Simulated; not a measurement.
# SiCN: a trial structure relaxed

Aim: relax SiCN from this start, KZnP type (P6_3/mmc, No. 194), and see where it ends.

Method: DFT PBE, scalar-relativistic, plane waves, PAW.

2 further runs of the same task are left out: 2 set aside as unsound or not needed.

**1. The system as given**

The structure is hexagonal, space group P6_3/mmc (No. 194). The conventional cell has a = 2.704 Å, b = 2.704 Å, c = 6.705 Å, α = 90.00°, β = 90.00°, γ = 120.00°. Around Si (site symmetry -6m2) lie 3 N at 1.56 Å. Around C (site symmetry -3m) lie 6 Si at 2.29 Å and 6 N at 2.29 Å. Around N (site symmetry -6m2) lie 3 Si at 1.56 Å.

Structure file:

```xyz
6
Lattice="2.7045 0.0000 0.0000 -1.3522 2.3421 0.0000 0.0000 0.0000 6.7049" Properties=species:S:1:pos:R:3 pbc="T T T"
Si    0.0000    1.5614    5.0287
Si    1.3522    0.7807    1.6762
C     0.0000    0.0000    0.0000
C     0.0000    0.0000    3.3525
N     0.0000    1.5614    1.6762
N     1.3522    0.7807    5.0287
```

**2. A first look at the start**

Input file input.yaml:

```yaml
crystal:
  lattice:
    - [2.7044594067, 0.0, 0.0]
    - [-1.3522297034, 2.3421305497, 0.0]
    - [0.0, 0.0, 6.7049461397]
  atoms:
    - { symbol: Si, position: [0.3333333333, 0.6666666667, 0.75] }
    - { symbol: Si, position: [0.6666666667, 0.3333333333, 0.25] }
    - { symbol: C, position: [0.0, 0.0, 0.0] }
    - { symbol: C, position: [0.0, 0.0, 0.5] }
    - { symbol: "N", position: [0.3333333333, 0.6666666667, 0.25] }
    - { symbol: "N", position: [0.6666666667, 0.3333333333, 0.75] }
basis:
  ecutwfc: 420
kpoints:
  mp_grid: { grid: [6, 6, 4] }
hamiltonian:
  xc: pbe
scf:
  occupations: { method: gaussian, width: 0.1 }
  lower_state_search: "off"
output:
  forces: true
  stress: true
  eigenvalues: true
```

Started as:

```bash
dft run input.yaml --threads 1 --pin off --max-ram 2560MiB --backend cpu --events-out ev --progress --plain --runs-dir out
```

Standard output, cut to the lines that bear on the results:

```text
Warning: RAYON_NUM_THREADS=1 ignored (pool sized by the plan → 1); use --threads N
[...]
Pseudopotentials: kind: paw
Pseudopotential: Si, paw, valence charge 4, recommended cutoff 420 eV (normal), Si.paw
Pseudopotential: C, paw, valence charge 4, recommended cutoff 420 eV (normal), C.paw
Pseudopotential: N, paw, valence charge 5, recommended cutoff 420 eV (normal), N.paw
Functional definition: PBE
[...]
Crystal: 6 atoms, lattice volume = 42.470 Å³
Basis set: ecut = 420 eV, 857 PW (Γ), exchange–correlation on 40×40×90 points (8 copies of the dense FFT grid, shifted against one another)
Bands: 19, of which v1, the nominal top of the filled ones, is band 13 counted from 1 (12 counted from 0)
Symmetry: 24 space group operations
Space group: P63/mmc (ITA 194), of the structure as read, at distance tolerance 3.5e-5 Å
k-points: 21 of 144
[...]
SCF iter   1: F=—  HF=-2525.211580 eV  |F-HF|=—  |Δ(HF+E_count)|=         —  Δρ=1.57e-2  dr2=8.05e-2  ethr=1.77e-3  ⟨swp⟩=6.0  Hψ=2311  notcnv=0
[...]
SCF iter   6: F=-2525.201027 eV  HF=-2525.201027 eV  |F-HF|=1.27e-8  |Δ(HF+E_count)|=   1.28e-7  Δρ=7.94e-6  dr2=1.83e-8  ethr=3.85e-10  ⟨swp⟩=8.5  Hψ=2176  notcnv=0
[...]
SCF converged after 6 iterations
Free energy (F): -2525.201027 eV
[...]
E sigma→0 (E₀):  -2525.195421 eV
Entropy (-TS):   -0.011213 eV (-1.869 meV/atom)
Fermi energy:    14.909755 eV
[...]
--- Forces (eV/Å), atoms counted from 1 ---
  atom   1  Si    -0.00000000    -0.00000000     0.00000000
  atom   2  Si     0.00000000     0.00000000    -0.00000000
  atom   3  C     -0.00000000     0.00000000     0.00000000
  atom   4  C     -0.00000000     0.00000000     0.00000000
  atom   5  N      0.00000000    -0.00000000     0.00000000
  atom   6  N      0.00000000     0.00000000    -0.00000000
[...]
--- Stress (GPa, compression-positive) ---
      152.007955       0.000000      -0.000000
        0.000000     152.007955      -0.000000
       -0.000000      -0.000000      79.302185
  P = ⅓ Tr σ = 127.7727 GPa (1277.727 kbar)
--- Band table (eV; the first three rows and the last of 21) ---
  k-point 0: bands = ["-8.0480", "-7.2970", "-0.5334", "4.6642", "5.0611", "8.0375", "8.0375", "8.0380", "8.0380", "13.2839", "13.7459", "16.3870", "16.3870", "17.0312", "17.0312", "17.9748", "21.4222", "22.1755", "22.1755"]
[...]
```

Run time: 1.5 s. Hardware: 1 thread of Arm Neoverse V2, shared host; peak memory 0.28 GiB.

The probe gives pressure 127.8 GPa, largest force 0.00 eV/Å, gap on this mesh none (metal). Stress or forces are large, so a loose relaxation on a coarse mesh comes first.

**3. Rough relaxation on the coarse mesh**

input.yaml, as its differences from that of step 2:

```diff
@@ -25 +25,6 @@
   eigenvalues: true
+relax:
+  adjacent_minimum: "off"
+  f_tol: 0.04
+  max_steps: 70
+  cell: { stress_tol: 0.4 }
```

Started as:

```bash
dft run input.yaml --threads 1 --pin off --max-ram 2560MiB --backend cpu --events-out ev --progress --plain --runs-dir out
```

Standard output:

```text
Warning: RAYON_NUM_THREADS=1 ignored (pool sized by the plan → 1); use --threads N
Engine: dft, aarch64-unknown-linux-gnu
Pseudopotentials: kind: paw
Pseudopotential: Si, paw, valence charge 4, recommended cutoff 420 eV (normal), Si.paw
Pseudopotential: C, paw, valence charge 4, recommended cutoff 420 eV (normal), C.paw
Pseudopotential: N, paw, valence charge 5, recommended cutoff 420 eV (normal), N.paw
Functional definition: PBE
  parameter kappa = 0.804
  parameter beta = 0.06672455060314922
  exchange = pbe_x(kappa = kappa, mu = beta*pi^2/3)
  correlation = pbe_c(beta = beta)
Crystal: 6 atoms, lattice volume = 42.470 Å³
Basis set: ecut = 420 eV, 857 PW (Γ), exchange–correlation on 40×40×90 points (8 copies of the dense FFT grid, shifted against one another)
Bands: 19, of which v1, the nominal top of the filled ones, is band 13 counted from 1 (12 counted from 0)
Symmetry: 24 space group operations
Space group: P63/mmc (ITA 194), of the structure as read, at distance tolerance 3.5e-5 Å
k-points: 21 of 144
Non-local potential: Si, projectors of the file, l = 0: 2, l = 1: 2, l = 2: 2
Non-local potential: C, projectors of the file, l = 0: 2, l = 1: 2, l = 2: 1
Non-local potential: N, projectors of the file, l = 0: 2, l = 1: 2, l = 2: 1
PAW form: soft (Blöchl's): semilocal exchange-correlation on the pseudo side does not see the compensation charge
PAW one-centre angular grid: Si, 110 points (default); XC on 64 Gauss nodes
PAW one-centre angular grid: C, 110 points (default); XC on 64 Gauss nodes
PAW one-centre angular grid: N, 110 points (default); XC on 64 Gauss nodes
Initial density: superposition of atomic densities (neutral atoms: chi_scale 0, normalization atom), corrected by the library's trained network
Initial wavefunctions: pseudopotential atomic-orbital guess
Functional: x = pbe(κ = 0.804, μ = 0.2195149727645171), c = pbe(β = 0.06672455060314922)
SCF iter   1: F=—  HF=-2525.211580 eV  |F-HF|=—  |Δ(HF+E_count)|=         —  Δρ=1.57e-2  dr2=8.05e-2  ethr=1.77e-3  ⟨swp⟩=6.0  Hψ=2311  notcnv=0
preconditioner: auto → none  [metal: Δε(μ)=0.098 eV  Ē_g=12.806 eV  σ=0.100 eV  W_gap=0.48  n_scr=4 (ndim 8)  ℏωp=29.1 eV  f_vac=0.000  D(μ)=1.92/eV (n_scr^D=24)  sad-step TF]
SCF iter   2: F=—  HF=-2525.206241 eV  |F-HF|=—  |Δ(HF+E_count)|=   5.34e-3  Δρ=9.09e-3  dr2=3.21e-2  ethr=3.10e-4  ⟨swp⟩=1.0  Hψ=567  notcnv=0
SCF iter   3: F=—  HF=-2525.200948 eV  |F-HF|=—  |Δ(HF+E_count)|=   5.29e-3  Δρ=1.11e-3  dr2=5.47e-4  ethr=1.23e-4  ⟨swp⟩=2.4  Hψ=486  notcnv=0
SCF iter   4: F=—  HF=-2525.200853 eV  |F-HF|=—  |Δ(HF+E_count)|=   9.57e-5  Δρ=2.70e-4  dr2=1.74e-5  ethr=2.10e-6  ⟨swp⟩=2.4  Hψ=581  notcnv=0
SCF iter   5: F=—  HF=-2525.201027 eV  |F-HF|=—  |Δ(HF+E_count)|=   1.75e-4  Δρ=4.32e-5  dr2=6.05e-7  ethr=6.70e-8  ⟨swp⟩=2.6  Hψ=651  notcnv=0
SCF iter   6: F=-2525.201027 eV  HF=-2525.201027 eV  |F-HF|=1.27e-8  |Δ(HF+E_count)|=   1.28e-7  Δρ=7.94e-6  dr2=1.83e-8  ethr=3.85e-10  ⟨swp⟩=8.5  Hψ=2176  notcnv=0
SCF 1 converged in 6 iterations: F = -2525.201027 eV  dr2 = 1.83e-8
relax step   1: F+E_penalty+E_count = -2525.20102688 eV  Δ(F+E_penalty+E_count) = +0.000e0 eV  max|allowed force component| = 2.498e-16 eV/Å  Δτ_max = 0.0000 Å  P = +127.773 GPa  Ω = 42.470 Å³  (6 SCF iters, dr2 threshold 1.00e-7 eV, accepted)
Crystal: 6 atoms, lattice volume = 47.934 Å³
Basis set: ecut = 420 eV, 935 PW (Γ), exchange–correlation on 40×40×90 points (8 copies of the dense FFT grid, shifted against one another)
Initial density: handed on by an earlier stage of this run
Initial wavefunctions: those handed on with the density
iter 1 solved again at ethr=2.68e-3 eV; its pass at ethr=3.10e-3 eV (dr2=6.97e-1 eV) is discarded
SCF iter   1: F=—  HF=-2528.480217 eV  |F-HF|=—  |Δ(HF+E_count)|=         —  Δρ=3.74e-2  dr2=6.98e-1  ethr=2.68e-3  ⟨swp⟩=1.0  Hψ=2618  notcnv=0
preconditioner: auto → none  [metal: Δε(μ)=0.015 eV  Ē_g=11.790 eV  σ=0.100 eV  W_gap=0.09  n_scr=4 (ndim 8)  ℏωp=27.3 eV  f_vac=0.000  D(μ)=2.84/eV (n_scr^D=36)]
SCF iter   2: F=—  HF=-2528.306987 eV  |F-HF|=—  |Δ(HF+E_count)|=   1.73e-1  Δρ=1.09e-2  dr2=6.06e-2  ethr=2.68e-3  ⟨swp⟩=2.7  Hψ=740  notcnv=0
SCF iter   3: F=—  HF=-2528.292436 eV  |F-HF|=—  |Δ(HF+E_count)|=   1.46e-2  Δρ=2.87e-3  dr2=2.17e-3  ethr=2.33e-4  ⟨swp⟩=1.7  Hψ=675  notcnv=0  defer=1
SCF iter   4: F=—  HF=-2528.292101 eV  |F-HF|=—  |Δ(HF+E_count)|=   3.35e-4  Δρ=2.97e-4  dr2=1.36e-5  ethr=8.35e-6  ⟨swp⟩=2.7  Hψ=634  notcnv=0  defer=1
SCF iter   5: F=—  HF=-2528.292302 eV  |F-HF|=—  |Δ(HF+E_count)|=   2.02e-4  Δρ=4.93e-5  dr2=5.30e-7  ethr=2.31e-9  ⟨swp⟩=6.9  Hψ=2374  notcnv=0
SCF iter   6: F=-2528.292303 eV  HF=-2528.292303 eV  |F-HF|=5.38e-9  |Δ(HF+E_count)|=   3.12e-7  Δρ=7.73e-6  dr2=1.26e-8  ethr=2.04e-9  ⟨swp⟩=2.5  Hψ=1519  notcnv=0
SCF 2 converged in 6 iterations: F = -2528.292303 eV  dr2 = 1.26e-8
relax step   2: F+E_penalty+E_count = -2528.29230271 eV  Δ(F+E_penalty+E_count) = -3.091e0 eV  max|allowed force component| = 4.379e-16 eV/Å  Δτ_max = 0.0000 Å  P = +66.151 GPa  Ω = 47.934 Å³  energy of the carried Pulay correction = -1.746e-2 eV  (6 SCF iters, dr2 threshold 6.00e-7 eV, accepted)
Crystal: 6 atoms, lattice volume = 54.131 Å³
Basis set: ecut = 420 eV, 1045 PW (Γ), exchange–correlation on 40×40×90 points (8 copies of the dense FFT grid, shifted against one another)
iter 1 solved again at ethr=2.85e-3 eV; its pass at ethr=3.10e-3 eV (dr2=7.40e-1 eV) is discarded
SCF iter   1: F=—  HF=-2530.077261 eV  |F-HF|=—  |Δ(HF+E_count)|=         —  Δρ=3.51e-2  dr2=7.43e-1  ethr=2.85e-3  ⟨swp⟩=1.0  Hψ=2515  notcnv=0
preconditioner: auto → none  [metal: Δε(μ)=0.011 eV  Ē_g=10.891 eV  σ=0.100 eV  W_gap=0.06  n_scr=4 (ndim 8)  ℏωp=25.7 eV  f_vac=0.000  D(μ)=4.11/eV (n_scr^D=50)]
SCF iter   2: F=—  HF=-2529.904024 eV  |F-HF|=—  |Δ(HF+E_count)|=   1.73e-1  Δρ=1.00e-2  dr2=6.31e-2  ethr=2.85e-3  ⟨swp⟩=2.6  Hψ=728  notcnv=0
SCF iter   3: F=—  HF=-2529.889882 eV  |F-HF|=—  |Δ(HF+E_count)|=   1.41e-2  Δρ=2.64e-3  dr2=2.10e-3  ethr=2.43e-4  ⟨swp⟩=1.6  Hψ=652  notcnv=0  defer=1
SCF iter   4: F=—  HF=-2529.889645 eV  |F-HF|=—  |Δ(HF+E_count)|=   2.37e-4  Δρ=3.00e-4  dr2=1.60e-5  ethr=8.08e-6  ⟨swp⟩=2.6  Hψ=639  notcnv=0  defer=1
SCF iter   5: F=—  HF=-2529.889837 eV  |F-HF|=—  |Δ(HF+E_count)|=   1.92e-4  Δρ=4.58e-5  dr2=4.99e-7  ethr=2.31e-9  ⟨swp⟩=6.4  Hψ=2288  notcnv=0
SCF iter   6: F=-2529.889838 eV  HF=-2529.889838 eV  |F-HF|=2.38e-9  |Δ(HF+E_count)|=   4.91e-7  Δρ=6.69e-6  dr2=1.27e-8  ethr=1.92e-9  ⟨swp⟩=2.8  Hψ=1489  notcnv=0
SCF 3 converged in 6 iterations: F = -2529.889838 eV  dr2 = 1.27e-8
relax step   3: F+E_penalty+E_count = -2529.88983780 eV  Δ(F+E_penalty+E_count) = -1.598e0 eV  max|allowed force component| = 4.071e-16 eV/Å  Δτ_max = 0.0000 Å  P = +22.302 GPa  Ω = 54.131 Å³  energy of the carried Pulay correction = -3.487e-2 eV  (6 SCF iters, dr2 threshold 6.00e-7 eV, accepted)
[... from here on, the SCF cycles and remarks between the steps are left out ...]
relax step   4: F+E_penalty+E_count = -2530.19164842 eV  Δ(F+E_penalty+E_count) = -3.018e-1 eV  max|allowed force component| = 1.434e-16 eV/Å  Δτ_max = 0.0000 Å  P = +4.099 GPa  Ω = 58.234 Å³  energy of the carried Pulay correction = -4.533e-2 eV  (6 SCF iters, dr2 threshold 6.00e-7 eV, accepted)
relax step   5: F+E_penalty+E_count = -2530.20396472 eV  Δ(F+E_penalty+E_count) = -1.232e-2 eV  max|allowed force component| = 3.207e-16 eV/Å  Δτ_max = 0.0000 Å  P = +0.317 GPa  Ω = 59.597 Å³  energy of the carried Pulay correction = -4.874e-2 eV  (6 SCF iters, dr2 threshold 6.00e-7 eV, accepted)
relax step   6: F+E_penalty+E_count = -2530.20467740 eV  Δ(F+E_penalty+E_count) = -7.127e-4 eV  max|allowed force component| = 5.335e-16 eV/Å  Δτ_max = 0.0000 Å  P = -0.055 GPa  Ω = 59.576 Å³  energy of the carried Pulay correction = -4.864e-2 eV  (6 SCF iters, dr2 threshold 6.00e-7 eV, accepted)
relax step   7: F+E_penalty+E_count = -2530.49268963 eV  Δ(F+E_penalty+E_count) = -2.880e-1 eV  max|allowed force component| = 5.274e-16 eV/Å  Δτ_max = 0.0000 Å  P = +4.876 GPa  Ω = 59.576 Å³  stress off target by 6.75e0 GPa  SCF on the basis re-selected at this cell (its energy is not comparable with the rows above)  (6 SCF iters)
relax step   8: F+E_penalty+E_count = -2530.54815849 eV  Δ(F+E_penalty+E_count) = -5.547e-2 eV  max|allowed force component| = 2.976e-16 eV/Å  Δτ_max = 0.0000 Å  P = +1.205 GPa  Ω = 61.765 Å³  energy of the carried Pulay correction = -7.425e-3 eV  (6 SCF iters, dr2 threshold 6.00e-7 eV, accepted)
relax step   9: F+E_penalty+E_count = -2530.55504259 eV  Δ(F+E_penalty+E_count) = -6.884e-3 eV  max|allowed force component| = 1.511e-16 eV/Å  Δτ_max = 0.0000 Å  P = +0.281 GPa  Ω = 62.898 Å³  energy of the carried Pulay correction = -1.218e-2 eV  (6 SCF iters, dr2 threshold 6.00e-7 eV, accepted)
relax step  10: F+E_penalty+E_count = -2530.55432783 eV  Δ(F+E_penalty+E_count) = +7.148e-4 eV  max|allowed force component| = 2.644e-16 eV/Å  Δτ_max = 0.0000 Å  P = +0.058 GPa  Ω = 63.150 Å³  energy of the carried Pulay correction = -1.331e-2 eV  (6 SCF iters, dr2 threshold 4.66e-7 eV, accepted)
relax step  11: F+E_penalty+E_count = -2530.57542812 eV  Δ(F+E_penalty+E_count) = -2.110e-2 eV  max|allowed force component| = 3.631e-16 eV/Å  Δτ_max = 0.0000 Å  P = +0.231 GPa  Ω = 63.150 Å³  stress off target by 7.68e-1 GPa  SCF on the basis re-selected at this cell (its energy is not comparable with the rows above)  (6 SCF iters)
relax step  12: F+E_penalty+E_count = -2530.57578361 eV  Δ(F+E_penalty+E_count) = -3.555e-4 eV  max|allowed force component| = 3.577e-16 eV/Å  Δτ_max = 0.0000 Å  P = +0.066 GPa  Ω = 63.643 Å³  energy of the carried Pulay correction = -1.518e-3 eV  (6 SCF iters, dr2 threshold 6.00e-7 eV, accepted)
iter 1 solved again at ethr=9.26e-7 eV; its pass at ethr=3.10e-3 eV (dr2=2.41e-4 eV) is discarded
SCF iter   1: F=—  HF=-2530.577153 eV  |F-HF|=—  |Δ(HF+E_count)|=         —  Δρ=6.30e-5  dr2=3.01e-7  ethr=9.26e-7  ⟨swp⟩=2.8  Hψ=3173  notcnv=0
eigensolver tolerance schedule: the retry pair's looser diagonalisation over-reported the residual by 798.05 of it (diagonalisation noise at 0.31 of the residual, at the tolerance the schedule requests for it); recorded, not acted on — ethr = c·dr2/N_el stays at c = 1.0e-1
preconditioner: auto → none  [metal: Δε(μ)=0.054 eV  Ē_g=10.261 eV  σ=0.100 eV  W_gap=0.28  n_scr=6 (ndim 8)  ℏωp=23.7 eV  f_vac=0.000  D(μ)=3.93/eV (n_scr^D=50)]
SCF iter   2: F=—  HF=-2530.577371 eV  |F-HF|=—  |Δ(HF+E_count)|=   2.18e-4  Δρ=3.11e-5  dr2=6.74e-8  ethr=1.16e-9  ⟨swp⟩=2.0  Hψ=673  notcnv=0
SCF iter   3: F=—  HF=-2530.577372 eV  |F-HF|=—  |Δ(HF+E_count)|=   4.33e-7  Δρ=5.32e-6  dr2=1.02e-8  ethr=2.59e-10  ⟨swp⟩=2.0  Hψ=673  notcnv=0
iter 4 did not close the SCF: its close was put off for the readings that it lacked (scf_convergence_deferred on its scf_iter line)
SCF iter   4: F=-2530.577372 eV  HF=-2530.577372 eV  |F-HF|=9.73e-10  |Δ(HF+E_count)|=   1.60e-9  Δρ=1.71e-6  dr2=4.67e-10  ethr=3.92e-11  ⟨swp⟩=2.2  Hψ=601  notcnv=0
iter 5 did not close the SCF: its close was put off for the readings that it lacked (scf_convergence_deferred on its scf_iter line)
SCF iter   5: F=-2530.577372 eV  HF=-2530.577372 eV  |F-HF|=1.18e-11  |Δ(HF+E_count)|=   1.13e-9  Δρ=3.00e-7  dr2=1.94e-11  ethr=1.80e-12  ⟨swp⟩=2.2  Hψ=664  notcnv=0
SCF iter   6: F=-2530.577372 eV  HF=-2530.577372 eV  |F-HF|=4.55e-13  |Δ(HF+E_count)|=  1.46e-11  Δρ=2.85e-8  dr2=3.87e-13  ethr=1.00e-12  ⟨swp⟩=1.2  Hψ=887  notcnv=0
SCF 13 converged in 6 iterations: F = -2530.577372 eV  dr2 = 3.87e-13
relax step  13: F+E_penalty+E_count = -2530.57737153 eV  Δ(F+E_penalty+E_count) = -1.588e-3 eV  max|allowed force component| = 1.820e-16 eV/Å  Δτ_max = 0.0000 Å  P = +0.079 GPa  Ω = 63.643 Å³  stress off target by 1.92e-1 GPa  SCF on the basis re-selected at this cell (its energy is not comparable with the rows above)  (6 SCF iters)
basis re-selected at this cell: Δ(F+E_penalty+E_count) = -1.588e-3 eV, ΔP = +0.013 GPa vs the last step (what re-selecting the basis moved, of the pressure what is left beyond the Pulay correction that the steps carried, after the strain that the cell walked since its last selection, with what the two solves' SCF thresholds leave and, on support functions, any second-order correction that the steps lacked; it is no measure of the basis error at this ecutwfc). This SCF's stress stands 1.92e-1 GPa from its target on what of the cell is left free (relax.cell.stress_tol is 4.00e-1 GPa) and its largest allowed force component is 1.82e-16 eV/Å (relax.f_tol is 4.00e-2 eV/Å): within both
SCF converged after 6 iterations
Free energy (F): -2530.577372 eV
Harris-Foulkes:  -2530.577372 eV  (|F-HF|=4.55e-13)
Internal energy: -2530.557742 eV  (E = F + TS)
E sigma→0 (E₀):  -2530.567557 eV
Entropy (-TS):   -0.019630 eV (-3.272 meV/atom)
Fermi energy:    8.678216 eV
--- Per-component energies (eV) ---
  E_band       = 23.492078
  E_kinetic    = 507.081525
  E_local      = -658.540593  (includes V_loc(G=0)·N_el)
  E_nonlocal   = 197.214534
  E_hartree    = 194.795824
  E_xc         = -321.796841
  E_vxc        = -359.093426  (∫ρ·V_xc dr)
  E_paw        = -1475.577692  (= ΣΔE_a)
  E_vpaw       = -52.761821  (= ΣTr[D̂ρ^β])
  E_aug_tail   = 0.000201  (compensation charges beyond the density's cutoff)
  E_ewald      = -973.734701
  E_smearing   = -0.019630  (= −TS)
  E_closure    = 0.000000  (closes the sum)
  Σ components = -2530.577372   (vs F -2530.577372, Δ=0.00e0)
--- Forces (eV/Å), atoms counted from 1 ---
  atom   1  Si     0.00000000    -0.00000000    -0.00000000
  atom   2  Si    -0.00000000     0.00000000     0.00000000
  atom   3  C      0.00000000    -0.00000000     0.00000000
  atom   4  C      0.00000000     0.00000000    -0.00000000
  atom   5  N      0.00000000    -0.00000000    -0.00000000
  atom   6  N     -0.00000000     0.00000000     0.00000000
  max |Σ_I F_I| component: 2.78e-17 eV/Å
--- Stress (GPa, compression-positive) ---
        0.022620       0.000000       0.000000
        0.000000       0.022620       0.000000
        0.000000       0.000000       0.191620
  P = ⅓ Tr σ = 0.0790 GPa (0.790 kbar)
--- Band table (eV; the first three rows and the last of 21) ---
  k-point 0: bands = ["-10.9497", "-10.7800", "-3.1355", "-1.1976", "1.1157", "2.9861", "2.9861", "2.9897", "2.9897", "5.4928", "6.4519", "10.4226", "10.6549", "10.6549", "10.9507", "10.9507", "11.1781", "13.4388", "14.8002"]
  k-point 1: bands = ["-10.9260", "-10.8061", "-2.9454", "-1.6719", "1.7703", "2.9866", "2.9866", "2.9891", "2.9891", "4.4524", "7.4113", "9.7028", "10.6932", "10.6932", "10.9012", "10.9012", "11.8060", "13.1967", "14.9389"]
  k-point 2: bands = ["-10.8673", "-10.8673", "-2.4124", "-2.4124", "2.9878", "2.9878", "2.9878", "2.9878", "3.0488", "3.0488", "8.6132", "8.6132", "10.7915", "10.7915", "10.7915", "10.7915", "12.5911", "12.5911", "15.2775"]
  k-point 20: bands = ["-8.3367", "-8.3367", "-1.7653", "-1.7653", "-1.5249", "-1.5249", "1.4986", "1.4986", "4.1294", "4.1294", "6.1524", "6.1524", "8.4804", "8.4804", "8.5462", "8.5462", "12.4894", "12.4894", "14.3974"]
--- Relaxed structure (10 steps of the walk, 10 accepted, 3 SCFs on fresh bases) ---
  F+E_penalty+E_count = -2530.57737153 eV   max|allowed force component| = 1.820e-16 eV/Å   (the final SCF, on the basis selected at the relaxed cell)
  cell:  # Å, volume = 63.6430 Å³
    - [2.967080973765876, 3.167086264913091e-11, -1.8273476043399797e-28]
    - [-1.4835404869103659, 2.569567498350883, -1.4825851857027943e-17]
    - [-1.9893840329185287e-33, -4.244278278585365e-17, 8.34759346737944]
  atoms:
    - { symbol: Si, position: [0.33333333333333337, 0.6666666666666667, 0.75] }
    - { symbol: Si, position: [0.6666666666666667, 0.33333333333333337, 0.25] }
    - { symbol: C, position: [3.9292850979327405e-34, -2.543985332650964e-34, -4.763181499387295e-36] }
    - { symbol: C, position: [0.0, 0.0, 0.5] }
    - { symbol: N, position: [0.33333333333333337, 0.6666666666666667, 0.25] }
    - { symbol: N, position: [0.6666666666666667, 0.33333333333333337, 0.75] }
```

It took 17 s on 1 thread of Arm Neoverse V2, shared host; peak memory 0.32 GiB.

Relaxation path:

| step | E - E(step 1) (eV/cell) | largest force component (eV/Å) | pressure (GPa) | volume (Å³) |
| --- | --- | --- | --- | --- |
| 1 | 0.0000 | 0.0000 | 127.77 | 42.47 |
| 2 | -3.0913 | 0.0000 | 66.15 | 47.93 |
| 3 | -4.6888 | 0.0000 | 22.30 | 54.13 |
| 4 | -4.9906 | 0.0000 | 4.10 | 58.23 |
| 5 | -5.0029 | 0.0000 | 0.32 | 59.60 |
| 6 | -5.0037 | 0.0000 | -0.06 | 59.58 |
| 7 | -5.2917 | 0.0000 | 4.88 | 59.58 |
| 8 | -5.3471 | 0.0000 | 1.20 | 61.77 |
| 9 | -5.3540 | 0.0000 | 0.28 | 62.90 |
| 10 | -5.3533 | 0.0000 | 0.06 | 63.15 |
| 11 | -5.3744 | 0.0000 | 0.23 | 63.15 |
| 12 | -5.3748 | 0.0000 | 0.07 | 63.64 |
| 13 | -5.3763 | 0.0000 | 0.08 | 63.64 |

Step 1 is the start. Steps 7, 11, 13 each repeat the geometry before them on a plane-wave basis chosen anew, so the energy can jump there without any move.

|  | before | after | change |
| --- | --- | --- | --- |
| a (Å) | 2.704 | 2.967 | +9.7 % |
| b (Å) | 2.704 | 2.967 | +9.7 % |
| c (Å) | 6.705 | 8.348 | +24.5 % |
| volume (Å³/atom) | 7.08 | 10.61 | +49.9 % |
| shortest distance (Å) | 1.561 | 1.713 | +9.7 % |
| space group (0.01 Å) | P6_3/mmc | P6_3/mmc | same |


The run keeps the 24 symmetry operations of the start, so it could not have lowered the symmetry.

(Continued in part 2 of 2.)
